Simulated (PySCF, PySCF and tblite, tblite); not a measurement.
# isopropenyl acetate (C5H8O2): a path driven as rotation about a bond, and NMR exchange, part 2 of 2

PySCF and tblite. Atoms count from 0. Earlier steps stand in the parts before.

## 8. Shieldings, saddle of leg 1: PBE0/pcSseg-1 in chloroform

The job: settings as JSON, then the geometry in Å.

```
{"job": {"kind": "nmr", "xc": "PBE0", "basis": "pcSseg-1", "solvent": "chloroform", "pop": false}, "charge": 0, "multiplicity": 1}
C     -1.553883    -1.395597    -0.306683
C     -1.077255    -0.185235    -0.082525
C     -1.758336     0.911431     0.667058
O      0.181282     0.179428    -0.587394
C      1.265242    -0.113757     0.147182
C      2.519030     0.309132    -0.572205
O      1.225068    -0.645490     1.222405
H     -0.984963    -2.135112    -0.841856
H     -2.528491    -1.680434     0.042595
H     -1.192656     1.136421     1.571386
H     -1.792716     1.813130     0.057058
H     -2.766397     0.617840     0.940323
H      2.337692     1.213621    -1.144959
H      2.807571    -0.484557    -1.258990
H      3.318811     0.459178     0.146605
```

The log of the run:

```text
coarse grid: 12568 points
cycle   1  E = -345.1418023965  dE =  1.048e+00  |g| = 9.039e-01  |ddm| = 3.388e+00
cycle   2  E = -344.8746173663  dE =  2.672e-01  |g| = 1.511e+00  |ddm| = 1.459e+00
cycle   3  E = -345.2857697095  dE = -4.112e-01  |g| = 2.478e-01  |ddm| = 1.033e+00
cycle   4  E = -345.2970499952  dE = -1.128e-02  |g| = 6.888e-02  |ddm| = 1.932e-01
cycle   5  E = -345.2977289230  dE = -6.789e-04  |g| = 2.346e-02  |ddm| = 4.456e-02
cycle   6  E = -345.2978431670  dE = -1.142e-04  |g| = 4.089e-03  |ddm| = 1.605e-02
cycle   7  E = -345.2978462240  dE = -3.057e-06  |g| = 1.673e-03  |ddm| = 3.775e-03
final grid: 121432 points
cycle   8  E = -345.3609522977  dE = -1.938e-05  |g| = 1.429e-02  |ddm| = 2.498e-02
cycle   9  E = -345.3609065282  dE =  4.577e-05  |g| = 2.153e-02  |ddm| = 2.038e-02
cycle  10  E = -345.3609897083  dE = -8.318e-05  |g| = 1.987e-03  |ddm| = 1.250e-02
cycle  11  E = -345.3609904579  dE = -7.495e-07  |g| = 4.101e-04  |ddm| = 1.337e-03
cycle  12  E = -345.3609904842  dE = -2.632e-08  |g| = 1.468e-04  |ddm| = 3.368e-04
cycle  13  E = -345.3609904882  dE = -4.053e-09  |g| = 3.477e-05  |ddm| = 1.172e-04
cycle  14  E = -345.3609904885  dE = -2.507e-10  |g| = 1.264e-05  |ddm| = 3.168e-05
converged SCF energy = -345.3609904885

GIAO shielding tensors (ppm)
atom      isotropic    diamagn.    paramagn.     s11        s22        s33       span
  0 C       76.318     254.683    -178.365    -27.547    102.085    154.417    181.964
  1 C       21.602     256.807    -235.205    -95.212     69.193     90.824    186.036
  2 C      164.049     247.747     -83.698    147.152    156.396    188.599     41.448
  3 O       63.092     407.233    -344.141    -68.941    100.031    158.186    227.126
  4 C        8.864     251.319    -242.455    -94.372     50.351     70.614    164.986
  5 C      163.219     249.806     -86.588    142.064    153.682    193.910     51.846
  6 O      -89.793     405.680    -495.473   -367.384   -188.295    286.299    653.683
  7 H       26.762      32.335      -5.573     23.358     25.257     31.671      8.313
  8 H       26.419      30.630      -4.211     24.002     25.308     29.947      5.946
  9 H       29.498      30.421      -0.922     25.528     28.768     34.198      8.670
 10 H       29.716      29.271       0.445     25.890     27.943     35.316      9.426
 11 H       29.680      29.096       0.584     25.754     28.179     35.106      9.352
 12 H       29.421      29.672      -0.250     25.390     29.031     33.842      8.452
 13 H       29.148      28.073       1.075     26.020     27.333     34.089      8.069
 14 H       29.696      27.750       1.946     25.932     27.946     35.211      9.280
```

Run time: 29 s. Hardware: 1 thread of Arm Neoverse N1, shared host; peak memory 0.85 GiB.

Key values: HOMO -7.51 eV, LUMO 0.26 eV; dipole 2.11 D.

## 9. Shieldings, end: PBE0/pcSseg-1 in chloroform

The job: settings as JSON, then the geometry in Å.

```
{"job": {"kind": "nmr", "xc": "PBE0", "basis": "pcSseg-1", "solvent": "chloroform", "pop": false}, "charge": 0, "multiplicity": 1}
C     -1.367267    -1.404527     0.325029
C     -1.004333    -0.134700     0.264845
C     -1.928891     1.035569     0.394421
O      0.310755     0.302864     0.121773
C      1.240189    -0.375695    -0.569458
C      2.563063     0.342668    -0.477663
O      1.050927    -1.392385    -1.177368
H     -0.668168    -2.213256     0.224894
H     -2.401379    -1.662841     0.459389
H     -1.567068     1.705377     1.172397
H     -1.955443     1.593232    -0.540973
H     -2.931569     0.702336     0.640031
H      2.421215     1.408767    -0.630539
H      3.247965    -0.061585    -1.216327
H      2.975822     0.191734     0.517845
```

The log of the run:

```text
coarse grid: 12568 points
cycle   1  E = -345.1407504097  dE =  1.059e+00  |g| = 9.003e-01  |ddm| = 3.377e+00
cycle   2  E = -344.8678047217  dE =  2.729e-01  |g| = 1.516e+00  |ddm| = 1.467e+00
cycle   3  E = -345.2847439008  dE = -4.169e-01  |g| = 2.494e-01  |ddm| = 1.047e+00
cycle   4  E = -345.2961662019  dE = -1.142e-02  |g| = 6.713e-02  |ddm| = 1.908e-01
cycle   5  E = -345.2968010008  dE = -6.348e-04  |g| = 2.398e-02  |ddm| = 4.386e-02
cycle   6  E = -345.2969179179  dE = -1.169e-04  |g| = 4.542e-03  |ddm| = 1.653e-02
cycle   7  E = -345.2969217696  dE = -3.852e-06  |g| = 1.910e-03  |ddm| = 4.334e-03
final grid: 121432 points
cycle   8  E = -345.3598077253  dE = -2.334e-05  |g| = 1.367e-02  |ddm| = 2.610e-02
cycle   9  E = -345.3597647963  dE =  4.293e-05  |g| = 2.068e-02  |ddm| = 1.972e-02
cycle  10  E = -345.3598421581  dE = -7.736e-05  |g| = 1.770e-03  |ddm| = 1.214e-02
cycle  11  E = -345.3598427614  dE = -6.033e-07  |g| = 3.647e-04  |ddm| = 1.175e-03
cycle  12  E = -345.3598427805  dE = -1.909e-08  |g| = 1.649e-04  |ddm| = 3.195e-04
cycle  13  E = -345.3598427854  dE = -4.956e-09  |g| = 3.916e-05  |ddm| = 1.302e-04
cycle  14  E = -345.3598427858  dE = -3.224e-10  |g| = 1.158e-05  |ddm| = 3.373e-05
converged SCF energy = -345.3598427858

GIAO shielding tensors (ppm)
atom      isotropic    diamagn.    paramagn.     s11        s22        s33       span
  0 C       80.752     256.418    -175.666    -23.474    103.856    161.875    185.349
  1 C       26.519     255.349    -228.830    -85.839     69.141     96.254    182.093
  2 C      162.986     247.197     -84.211    142.907    156.585    189.465     46.558
  3 O       76.804     407.522    -330.718    -92.347    114.499    208.260    300.607
  4 C       10.425     250.374    -239.949    -97.012     59.069     69.219    166.230
  5 C      161.816     249.388     -87.573    137.887    153.760    193.800     55.913
  6 O     -101.524     404.916    -506.439   -414.175   -185.326    294.930    709.105
  7 H       26.210      33.343      -7.134     22.472     25.206     30.950      8.478
  8 H       26.402      30.897      -4.495     23.957     25.454     29.797      5.840
  9 H       29.595      29.369       0.226     25.743     28.098     34.943      9.200
 10 H       29.603      29.500       0.103     26.047     27.681     35.081      9.034
 11 H       29.832      28.897       0.935     25.853     28.557     35.085      9.231
 12 H       29.350      29.508      -0.158     25.243     29.009     33.799      8.556
 13 H       29.766      27.487       2.279     25.822     28.163     35.312      9.491
 14 H       29.156      28.512       0.645     26.055     27.645     33.768      7.712
```

Run time: 30 s. Hardware: 1 thread of Arm Neoverse N1, shared host; peak memory 0.83 GiB.

This run: HOMO -7.23 eV, LUMO -0.19 eV; dipole 2.70 D.

## 10. The path in numbers

The job: settings as JSON, then the geometry in Å.

```
{"job": {"smiles": "C=C(C)OC(C)=O", "charge": 0, "mult": 1, "motion": "rotation", "what": "enol ether", "atoms": [1, 3], "drives": [{"terms": [["t", [0, 1, 3, 4], 0.5], ["t", [2, 1, 3, 4], 0.5]], "by": 180, "n": 12}], "study": "path", "level": {"kind": "nmr", "xc": "PBE0", "basis": "pcSseg-1", "solvent": "chloroform"}, "fields": [60, 270, 300], "first": 1, "seed": 249, "kind": "path"}, "charge": 0, "multiplicity": 1}
C     -1.709291    -1.455413    -0.452655
C     -1.060800    -0.351368    -0.120520
C     -1.620658     0.776653     0.681730
O      0.237890    -0.184273    -0.611612
C      1.252468     0.146168     0.201581
C      2.515017     0.326098    -0.600737
O      1.167050     0.272521     1.392488
H     -1.239002    -2.227299    -1.034792
H     -2.728058    -1.610423    -0.152023
H     -1.088324     0.860529     1.628369
H     -1.495327     1.715175     0.142174
H     -2.675167     0.609022     0.875494
H      2.434454     1.239226    -1.186920
H      2.640118    -0.507917    -1.285609
H      3.365214     0.399290     0.069996
```

The log of the run:

```text
stationary points (kcal/mol above the start)
  n  kind          group   xTB      DFT    lowest mode
  0  minimum      C1       0.00     0.00      -9.5
  1  saddle       C1       0.44    -0.13     -47.7
  2  minimum      C1      -0.29     0.69      24.7

GFN2-xTB energies: T/K, barrier G, reaction G (kcal/mol), k forward, k back (1/s)
 150.00     0.68    -0.19   3.18e+11   1.66e+11
 200.00     0.84    -0.17   5.05e+11   3.29e+11
 250.00     1.01    -0.15   6.82e+11   5.07e+11
 298.15     1.19    -0.12   8.41e+11   6.82e+11
 350.00     1.38    -0.10   9.98e+11   8.66e+11
 400.00     1.58    -0.07   1.14e+12   1.04e+12
 500.00     2.00    -0.02   1.39e+12   1.36e+12

PBE0/pcSseg-1 + D3(BJ), IEF-PCM chloroform energies: T/K, barrier G, reaction G (kcal/mol), k forward, k back (1/s)
 150.00     0.11     0.78   2.17e+12   2.95e+13
 200.00     0.27     0.80   2.13e+12    1.6e+13
 250.00     0.44     0.82   2.16e+12   1.13e+13
 298.15     0.61     0.85   2.21e+12   9.22e+12
 350.00     0.81     0.87   2.27e+12   7.97e+12
 400.00     1.01     0.90   2.34e+12   7.24e+12
 500.00     1.43     0.95   2.47e+12   6.44e+12
```

Barriers by level (kcal/mol; entropies in cal/(mol K)). Zero-point and thermal terms come from xTB in every row. ΔG‡ leaves symmetry out; the rate counts one path; effective ΔG‡, where given, is the barrier that would give that rate by Eyring's equation alone:

```
                                     level    ΔE‡  with zero-point    ΔH‡   ΔS‡  ΔG‡ (298 K)  ΔE of reaction  k at 298 K (1/s)  effective ΔG‡
                                  GFN2-xTB   0.44             0.34  -0.17  -4.5         1.19           -0.29           8.4e+11           1.19
PBE0/pcSseg-1 + D3(BJ), IEF-PCM chloroform  -0.13            -0.23  -0.74  -4.5         0.61            0.69                 –              –
```

Where the barrier is not positive, the rates in the log have no meaning.

## 11. Outcome

This closing draws on all 2 parts.

```
                                                  quantity                                                      value
                                        barrier (GFN2-xTB)                                           ΔE‡ 0.4 kcal/mol
xTB's saddle at PBE0/pcSseg-1 + D3(BJ), IEF-PCM chloroform  -0.1 kcal/mol from the start, -0.2 with zero-point energy
```

In words: On the xTB geometries PBE0/pcSseg-1 + D3(BJ), IEF-PCM chloroform finds no proper saddle: the saddle lies below the start, so these points are not stationary on its surface, or the level is too crude. No rate or coalescence follows from it. It was not proven that each saddle links the two ends.
